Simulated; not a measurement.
# GdCoC (P4_2/mmc): Gd, Sc sharing one sublattice

How much energy does it take to mix Gd, Sc on the Gd sites of GdCoC (P4_2/mmc), and does the volume follow a straight line?

Program: an electronic-structure code. Level of theory: DFT PBEsol, scalar-relativistic, plane waves, PAW. These are calculated values, not measurements.

1 further run of the same task is left out (set aside as unsound or not needed). Runs told in other sessions of the task aren't counted.

### Step 1. The structure to begin with

The cell holds 12 atoms (C4Co4Gd2Sc2): a = 5.023 Å, b = 5.023 Å, c = 6.518 Å, α = 90.00°, β = 90.00°, γ = 90.00°.

Structure file:

```xyz
12
Lattice="3.5515 -3.5515 0.0000 3.5515 3.5515 0.0000 0.0000 0.0000 6.5175" Properties=species:S:1:pos:R:3 pbc="T T T"
Sc    3.5574   -0.0132    4.8763
Gd   -0.0185    0.0186    4.8795
Sc    3.5212    0.0230    1.6408
Gd    0.0189    0.0252    1.6442
Co    1.7821    1.7871    0.0077
Co    1.7722   -1.7999    0.0133
Co    1.7972    1.7709    3.2835
Co    1.7807   -1.7684    3.2654
C     1.7539    0.0082    3.2567
C     5.3458    0.0117    3.2591
C     3.5318    1.7826   -0.0437
C     3.5559   -1.7852   -0.0214
```

The host was relaxed before at PBEsol: a = 3.585 Å, b = 3.585 Å, c = 6.976 Å, α = 90.00°, β = 90.00°, γ = 90.00° (conventional cell), 14.940 Å³/atom.

Earlier runs gave the end members, each relaxed in this structure and run in this supercell:

```tsv
all sites taken by	free energy (eV)	volume (Å³/atom)	gap on the mesh (eV)
Gd	-58274.304	14.940	metal
Sc	-29808.818	12.501	metal
```

### Step 2. 2 Gd, 2 Sc, cell and atoms relaxed

File input.yaml:

```yaml
crystal:
  lattice:
    - [3.551511409, -3.551511409, 0.0]
    - [3.551511409, 3.551511409, 0.0]
    - [0.0, 0.0, 6.5175424902]
  atoms:
    - { symbol: Sc, position: [0.5026891731, 0.4989625176, 0.7481869675] }
    - { symbol: Gd, position: [-0.0052106309, 1.3202e-05, 0.748665908], spin: 7.0 }
    - { symbol: Sc, position: [0.4924898783, 0.4989628596, 0.2517447776] }
    - { symbol: Gd, position: [-0.0008914256, 0.0062120431, 0.2522707515], spin: 7.0 }
    - { symbol: Co, position: [-0.0006989698, 0.5024942567, 0.0011856817], spin: 0.31 }
    - { symbol: Co, position: [0.5028929026, -0.0039069931, 0.0020472768], spin: 0.31 }
    - { symbol: Co, position: [0.0037040454, 0.5023269945, 0.503800313], spin: -0.31 }
    - { symbol: Co, position: [0.4996565504, 0.0017300466, 0.5010120067], spin: 0.31 }
    - { symbol: C, position: [0.2457606985, 0.2480766049, 0.4996896109] }
    - { symbol: C, position: [0.7509658972, 0.7542493884, 0.5000462149] }
    - { symbol: C, position: [0.2462610918, 0.7481953525, -0.0066995814] }
    - { symbol: C, position: [0.7519481048, 0.2492877742, -0.0032893519] }
basis:
  ecutwfc: 420
kpoints:
  mp_grid: { grid: [4, 4, 4] }
hamiltonian:
  xc: pbesol
scf:
  occupations: { method: gaussian, width: 0.05 }
  lower_state_search: "off"
output:
  forces: true
  stress: true
  eigenvalues: true
  populations: true
  hubbard: { sites: [{ species: Gd, l: f }] }
  write_density: true
  write_potential: true
  elf: true
  volumetric_format: npy
magnetization:
  spin_polarized: true
relax:
  adjacent_minimum: "off"
  f_tol: 0.03
  max_steps: 45
  cell: { stress_tol: 0.2 }
```

On the command line:

```
> dft run input.yaml --threads 8 --pin off --max-ram 14336MiB --backend cpu --events-out ev --progress --plain --runs-dir out
```

Standard output:

```text
Warning: RAYON_NUM_THREADS=8 ignored (pool sized by the plan → 8); use --threads N
Gd: projections on atomic orbitals take those of the free atom [Kr 4d10] 4f7 5s2 5p6 5d1 6s2, of charge +0.00 (hamiltonian.pseudopotentials.projection_atoms); the dataset's partial waves leave at most 2.5e-4 of an orbital's norm unspanned inside its sphere
Engine: dft, x86_64-unknown-linux-gnu
Pseudopotentials: kind: paw
Pseudopotential: Sc, paw, valence charge 11, recommended cutoff 420 eV (normal), Sc.paw
Pseudopotential: Gd, paw, valence charge 18, recommended cutoff 420 eV (normal), Gd.paw
Pseudopotential: Co, paw, valence charge 17, recommended cutoff 420 eV (normal), Co.paw
Pseudopotential: C, paw, valence charge 4, recommended cutoff 420 eV (normal), C.paw
Functional definition: PBEsol
  exchange = pbesol_x
  correlation = pbesol_c
Crystal: 12 atoms, lattice volume = 164.415 Å³
Basis set: ecut = 420 eV, 3241 PW (Γ), exchange–correlation on 72×72×90 points (8 copies of the dense FFT grid, shifted against one another)
Bands: 95, of which v1, the nominal top of the filled ones, is band 71 counted from 1 (70 counted from 0)
Symmetry: 1 space group operations
Space group: P1 (ITA 1), of the structure as read, at distance tolerance 5.5e-5 Å
Magnetic group: BNS 1.1 (UNI 1), of the structure as read, at distance tolerance 5.5e-5 Å
k-points: 36 of 64 (time reversal used)
Non-local potential: Sc, projectors of the file, l = 0: 3, l = 1: 2, l = 2: 3, l = 3: 1
Non-local potential: Gd, projectors of the file, l = 0: 3, l = 1: 2, l = 2: 2, l = 3: 3
Non-local potential: Co, projectors of the file, l = 0: 3, l = 1: 2, l = 2: 3, l = 3: 1
Non-local potential: C, projectors of the file, l = 0: 2, l = 1: 2, l = 2: 1
PAW form: soft (Blöchl's): semilocal exchange-correlation on the pseudo side does not see the compensation charge
PAW frozen core: Sc, regenerated for the run's functional, and the local potential with it (the file was generated under x = pbe(κ = 0.804, μ = 0.2195149727645171), c = pbe(β = 0.06672455060314922))
PAW frozen core: Gd, regenerated for the run's functional, and the local potential with it (the file was generated under x = pbe(κ = 0.804, μ = 0.2195149727645171), c = pbe(β = 0.06672455060314922))
PAW frozen core: Co, regenerated for the run's functional, and the local potential with it (the file was generated under x = pbe(κ = 0.804, μ = 0.2195149727645171), c = pbe(β = 0.06672455060314922))
PAW frozen core: C, regenerated for the run's functional, and the local potential with it (the file was generated under x = pbe(κ = 0.804, μ = 0.2195149727645171), c = pbe(β = 0.06672455060314922))
PAW one-centre angular grid: Sc, 590 points (default); XC on 64 Gauss nodes
PAW one-centre angular grid: Gd, 590 points (default); XC on 64 Gauss nodes
PAW one-centre angular grid: Co, 590 points (default); XC on 64 Gauss nodes
PAW one-centre angular grid: C, 110 points (default); XC on 64 Gauss nodes
Initial density: superposition of atomic densities (chi_scale 0.1, normalization cell, long waves kept (reshape's long-wave potential 0.01 eV rms))
Starting moments: Σ|m| = 15.24 μB on 6 of 12 sites
Initial wavefunctions: pseudopotential atomic-orbital guess
Functional: x = pbesol(κ = 0.804, μ = 0.12345679012345678), c = pbesol(β = 0.046)
SCF iter   1: F=—  HF=-44042.648298 eV  |F-HF|=—  |Δ(HF+E_count)|=         —  Δρ=2.10e-1 (↑2.10e-1 ↓1.64e-1)  dr2=1.80e2  dr2_m=1.23e1  M=11.494 μB ∫|m|=12.341 μB  β_m=0.09  ethr=3.10e-3  ⟨swp⟩=5.2  Hψ=25201  notcnv=0  defer=33
Mixer restart at iter 1: flushing history
preconditioner: auto → Kerker (q_TF=auto, 2.662 Å⁻¹)  [metal: Δε(μ)=0.001 eV  Ē_g=10.364 eV  σ=0.050 eV  W_gap=0.01  n_scr=48 (ndim 8)  ℏωp=29.2 eV  f_vac=0.000  D(μ)=32.62/eV (n_scr^D=608)]
spin=Collinear: Kerker preconditioning applied to the charge; magnetization (m = ρ↑ − ρ↓) channel mixes plain (no charge-response kernel on spin).
SCF iter   2: F=—  HF=-44039.644292 eV  |F-HF|=—  |Δ(HF+E_count)|=    3.00e0  Δρ=1.82e-1 (↑1.29e-1 ↓1.82e-1)  dr2=1.47e1  dr2_m=3.41e1  M=14.864 μB ∫|m|=15.399 μB  β_m=0.07  ethr=3.10e-3  ⟨swp⟩=3.5  Hψ=13085  notcnv=0  defer=703
Mixer restart at iter 2: flushing history
SCF iter   3: F=—  HF=-44039.273589 eV  |F-HF|=—  |Δ(HF+E_count)|=   3.71e-1  Δρ=1.68e-1 (↑1.27e-1 ↓1.68e-1)  dr2=1.15e1  dr2_m=3.09e1  M=14.884 μB ∫|m|=15.420 μB  β_m=0.13  ethr=3.10e-3  ⟨swp⟩=2.3  Hψ=8420  notcnv=0  defer=685
Mixer restart at iter 3: flushing history
SCF iter   4: F=—  HF=-44039.127577 eV  |F-HF|=—  |Δ(HF+E_count)|=   1.46e-1  Δρ=1.44e-1 (↑1.18e-1 ↓1.44e-1)  dr2=7.74e0  dr2_m=2.45e1  M=14.828 μB ∫|m|=15.369 μB  β_m=0.27  ethr=3.10e-3  ⟨swp⟩=2.4  Hψ=8515  notcnv=0  defer=687
Mixer restart at iter 4: flushing history
SCF iter   5: F=—  HF=-44039.592575 eV  |F-HF|=—  |Δ(HF+E_count)|=   4.65e-1  Δρ=1.01e-1 (↑9.21e-2 ↓1.01e-1)  dr2=3.73e0  dr2_m=1.35e1  M=14.653 μB ∫|m|=15.197 μB  β_m=0.30  ethr=3.10e-3  ⟨swp⟩=2.2  Hψ=10141  notcnv=0  defer=788
SCF iter   6: F=—  HF=-44039.892935 eV  |F-HF|=—  |Δ(HF+E_count)|=   3.00e-1  Δρ=7.61e-2 (↑6.52e-2 ↓7.61e-2)  dr2=8.66e-1  dr2_m=7.39e0  M=14.661 μB ∫|m|=15.201 μB  β_m=0.30  ethr=2.63e-3  ⟨swp⟩=2.6  Hψ=11602  notcnv=0  defer=756
SCF iter   7: F=—  HF=-44040.372079 eV  |F-HF|=—  |Δ(HF+E_count)|=   4.79e-1  Δρ=5.51e-2 (↑4.99e-2 ↓5.51e-2)  dr2=1.15e0  dr2_m=3.85e0  M=14.573 μB ∫|m|=15.156 μB  β_m=0.30  ethr=6.10e-4  ⟨swp⟩=2.2  Hψ=9767  notcnv=0  defer=753
Mixer restart at iter 7: flushing history
spin-set hold released at iteration 7 (site moments contracting): the magnetisation degrees of freedom join the quasi-Newton model from the next iteration; the mixer history was flushed
SCF iter   8: F=—  HF=-44040.827840 eV  |F-HF|=—  |Δ(HF+E_count)|=   4.56e-1  Δρ=5.48e-2 (↑4.94e-2 ↓5.48e-2)  dr2=8.12e0  dr2_m=2.03e0  M=14.403 μB ∫|m|=14.989 μB  β_m=0.47  ethr=6.10e-4  ⟨swp⟩=2.8  Hψ=10381  notcnv=0  defer=751
SCF iter   9: F=—  HF=-44045.569615 eV  |F-HF|=—  |Δ(HF+E_count)|=    4.74e0  Δρ=1.43e-1 (↑1.39e-1 ↓1.43e-1)  dr2=1.11e2  dr2_m=6.52e-1  M=14.165 μB ∫|m|=14.721 μB  β_m=0.15  ethr=6.10e-4  ⟨swp⟩=3.7  Hψ=16773  notcnv=0  defer=763  recentre
SCF iter  10: F=—  HF=-44041.169747 eV  |F-HF|=—  |Δ(HF+E_count)|=    4.40e0  Δρ=4.82e-2 (↑4.32e-2 ↓4.82e-2)  dr2=9.88e0  dr2_m=7.28e-1  M=14.442 μB ∫|m|=15.096 μB  β_m=0.19  ethr=6.10e-4  ⟨swp⟩=3.2  Hψ=15225  notcnv=0  defer=754
SCF iter  11: F=—  HF=-44041.042913 eV  |F-HF|=—  |Δ(HF+E_count)|=   1.27e-1  Δρ=2.91e-2 (↑2.36e-2 ↓2.91e-2)  dr2=4.11e0  dr2_m=1.69e-2  M=14.327 μB ∫|m|=14.923 μB  β_m=0.32  ethr=6.10e-4  ⟨swp⟩=2.4  Hψ=9319  notcnv=0  defer=746
SCF iter  12: F=—  HF=-44040.922715 eV  |F-HF|=—  |Δ(HF+E_count)|=   1.20e-1  Δρ=1.74e-2 (↑1.57e-2 ↓1.74e-2)  dr2=1.68e0  dr2_m=1.25e-2  M=14.287 μB ∫|m|=14.910 μB  β_m=0.37  ethr=6.10e-4  ⟨swp⟩=2.1  Hψ=8232  notcnv=0  defer=747
SCF iter  13: F=—  HF=-44040.871672 eV  |F-HF|=—  |Δ(HF+E_count)|=   5.10e-2  Δρ=1.04e-2 (↑6.35e-3 ↓1.04e-2)  dr2=4.29e-1  dr2_m=1.05e-2  M=14.341 μB ∫|m|=14.930 μB  β_m=0.32  ethr=6.10e-4  ⟨swp⟩=2.0  Hψ=7539  notcnv=0  defer=750
SCF iter  14: F=—  HF=-44040.870298 eV  |F-HF|=—  |Δ(HF+E_count)|=   1.37e-3  Δρ=7.42e-3 (↑7.42e-3 ↓7.41e-3)  dr2=3.48e-1  dr2_m=6.42e-3  M=14.283 μB ∫|m|=14.906 μB  β_m=0.33  ethr=3.02e-4  ⟨swp⟩=2.0  Hψ=7737  notcnv=0  defer=751
SCF iter  15: F=—  HF=-44040.856338 eV  |F-HF|=—  |Δ(HF+E_count)|=   1.40e-2  Δρ=2.89e-3 (↑2.89e-3 ↓2.78e-3)  dr2=2.42e-2  dr2_m=7.63e-3  M=14.252 μB ∫|m|=14.927 μB  β_m=0.60  ethr=2.45e-4  ⟨swp⟩=2.1  Hψ=7442  notcnv=0  defer=751
SCF iter  16: F=—  HF=-44040.862125 eV  |F-HF|=—  |Δ(HF+E_count)|=   5.79e-3  Δρ=3.85e-3 (↑2.71e-3 ↓3.85e-3)  dr2=3.72e-2  dr2_m=6.66e-3  M=14.172 μB ∫|m|=15.029 μB  β_m=0.21  ethr=1.71e-5  ⟨swp⟩=2.1  Hψ=10172  notcnv=0  defer=751
SCF iter  17: F=—  HF=-44040.862403 eV  |F-HF|=—  |Δ(HF+E_count)|=   2.79e-4  Δρ=2.42e-3 (↑1.71e-3 ↓2.42e-3)  dr2=2.93e-3  dr2_m=5.10e-3  M=14.142 μB ∫|m|=15.121 μB  β_m=0.52  ethr=1.71e-5  ⟨swp⟩=1.9  Hψ=7846  notcnv=0  defer=751
SCF iter  18: F=—  HF=-44040.863570 eV  |F-HF|=—  |Δ(HF+E_count)|=   1.17e-3  Δρ=2.61e-3 (↑2.61e-3 ↓1.46e-3)  dr2=1.08e-2  dr2_m=4.06e-3  M=14.123 μB ∫|m|=15.193 μB  β_m=0.28  ethr=2.06e-6  ⟨swp⟩=2.0  Hψ=10943  notcnv=0  defer=751
SCF iter  19: F=—  HF=-44040.865093 eV  |F-HF|=—  |Δ(HF+E_count)|=   1.52e-3  Δρ=1.76e-3 (↑1.76e-3 ↓1.75e-3)  dr2=8.61e-3  dr2_m=2.37e-3  M=14.109 μB ∫|m|=15.294 μB  β_m=0.43  ethr=2.06e-6  ⟨swp⟩=2.1  Hψ=10186  notcnv=0  defer=751
SCF iter  20: F=—  HF=-44040.866237 eV  |F-HF|=—  |Δ(HF+E_count)|=   1.14e-3  Δρ=1.76e-3 (↑9.59e-4 ↓1.76e-3)  dr2=7.07e-3  dr2_m=1.26e-3  M=14.066 μB ∫|m|=15.469 μB  β_m=0.49  ethr=2.06e-6  ⟨swp⟩=2.2  Hψ=11899  notcnv=0  defer=751
SCF iter  21: F=—  HF=-44040.866175 eV  |F-HF|=—  |Δ(HF+E_count)|=   6.23e-5  Δρ=1.06e-3 (↑1.06e-3 ↓5.76e-4)  dr2=1.34e-3  dr2_m=7.31e-4  M=14.071 μB ∫|m|=15.497 μB  β_m=0.60  ethr=2.06e-6  ⟨swp⟩=2.0  Hψ=8749  notcnv=0  defer=751
SCF iter  22: F=—  HF=-44040.866607 eV  |F-HF|=—  |Δ(HF+E_count)|=   4.32e-4  Δρ=1.32e-3 (↑9.74e-4 ↓1.32e-3)  dr2=4.70e-3  dr2_m=7.11e-4  M=14.072 μB ∫|m|=15.512 μB  β_m=0.65  ethr=9.42e-7  ⟨swp⟩=2.1  Hψ=10456  notcnv=0  defer=751  recentre
SCF iter  23: F=—  HF=-44040.867123 eV  |F-HF|=—  |Δ(HF+E_count)|=   5.16e-4  Δρ=2.27e-3 (↑1.63e-3 ↓2.27e-3)  dr2=1.88e-2  dr2_m=1.11e-3  M=14.069 μB ∫|m|=15.518 μB  β_m=0.41  ethr=9.42e-7  ⟨swp⟩=2.0  Hψ=11956  notcnv=0  defer=751
SCF iter  24: F=—  HF=-44040.866922 eV  |F-HF|=—  |Δ(HF+E_count)|=   2.02e-4  Δρ=1.23e-3 (↑1.23e-3 ↓1.22e-3)  dr2=6.80e-3  dr2_m=6.45e-4  M=14.070 μB ∫|m|=15.569 μB  β_m=0.47  ethr=9.42e-7  ⟨swp⟩=2.0  Hψ=11243  notcnv=0  defer=751
SCF iter  25: F=—  HF=-44040.867190 eV  |F-HF|=—  |Δ(HF+E_count)|=   2.69e-4  Δρ=1.47e-3 (↑1.47e-3 ↓1.37e-3)  dr2=1.09e-2  dr2_m=1.83e-4  M=14.071 μB ∫|m|=15.607 μB  β_m=0.37  ethr=9.42e-7  ⟨swp⟩=2.0  Hψ=11347  notcnv=0  defer=751
SCF iter  26: F=—  HF=-44040.866977 eV  |F-HF|=—  |Δ(HF+E_count)|=   2.13e-4  Δρ=9.76e-4 (↑9.76e-4 ↓7.67e-4)  dr2=3.62e-3  dr2_m=2.03e-4  M=14.077 μB ∫|m|=15.619 μB  β_m=0.20  ethr=9.42e-7  ⟨swp⟩=2.0  Hψ=9039  notcnv=0  defer=751
SCF iter  27: F=—  HF=-44040.866994 eV  |F-HF|=—  |Δ(HF+E_count)|=   1.64e-5  Δρ=6.82e-4 (↑5.02e-4 ↓6.82e-4)  dr2=1.62e-3  dr2_m=1.10e-4  M=14.079 μB ∫|m|=15.610 μB  β_m=0.43  ethr=9.42e-7  ⟨swp⟩=2.0  Hψ=7375  notcnv=0  defer=751
SCF iter  28: F=—  HF=-44040.867074 eV  |F-HF|=—  |Δ(HF+E_count)|=   8.05e-5  Δρ=6.79e-4 (↑6.79e-4 ↓5.97e-4)  dr2=1.82e-3  dr2_m=1.66e-4  M=14.085 μB ∫|m|=15.633 μB  β_m=0.72  ethr=9.42e-7  ⟨swp⟩=2.0  Hψ=8860  notcnv=0  defer=751
SCF iter  29: F=—  HF=-44040.867233 eV  |F-HF|=—  |Δ(HF+E_count)|=   1.59e-4  Δρ=6.91e-4 (↑3.93e-4 ↓6.91e-4)  dr2=1.54e-3  dr2_m=8.74e-5  M=14.090 μB ∫|m|=15.630 μB  β_m=0.86  ethr=9.42e-7  ⟨swp⟩=2.0  Hψ=8049  notcnv=0  defer=751
SCF iter  30: F=—  HF=-44040.867575 eV  |F-HF|=—  |Δ(HF+E_count)|=   3.42e-4  Δρ=1.03e-3 (↑1.01e-3 ↓1.03e-3)  dr2=5.61e-3  dr2_m=9.97e-5  M=14.090 μB ∫|m|=15.634 μB  β_m=0.61  ethr=9.42e-7  ⟨swp⟩=2.0  Hψ=9962  notcnv=0  defer=751  recentre
SCF iter  31: F=—  HF=-44040.867312 eV  |F-HF|=—  |Δ(HF+E_count)|=   2.64e-4  Δρ=4.40e-4 (↑4.40e-4 ↓2.77e-4)  dr2=5.98e-4  dr2_m=6.19e-5  M=14.091 μB ∫|m|=15.629 μB  β_m=0.87  ethr=9.42e-7  ⟨swp⟩=2.0  Hψ=8612  notcnv=0  defer=751
```

[end of part 1 of 2]

Wall times, where recorded: PBEsol single point (2 runs, 12 atoms), 8.5 to 9 s each; PBEsol cell relaxation (2 runs, 6 to 12 atoms), 29 to 98 s each. They ran on 8 threads of Intel Xeon Platinum 8559C (Emerald Rapids). Each time covers all that its run computed. The machines were shared with other jobs. The program was a development build.
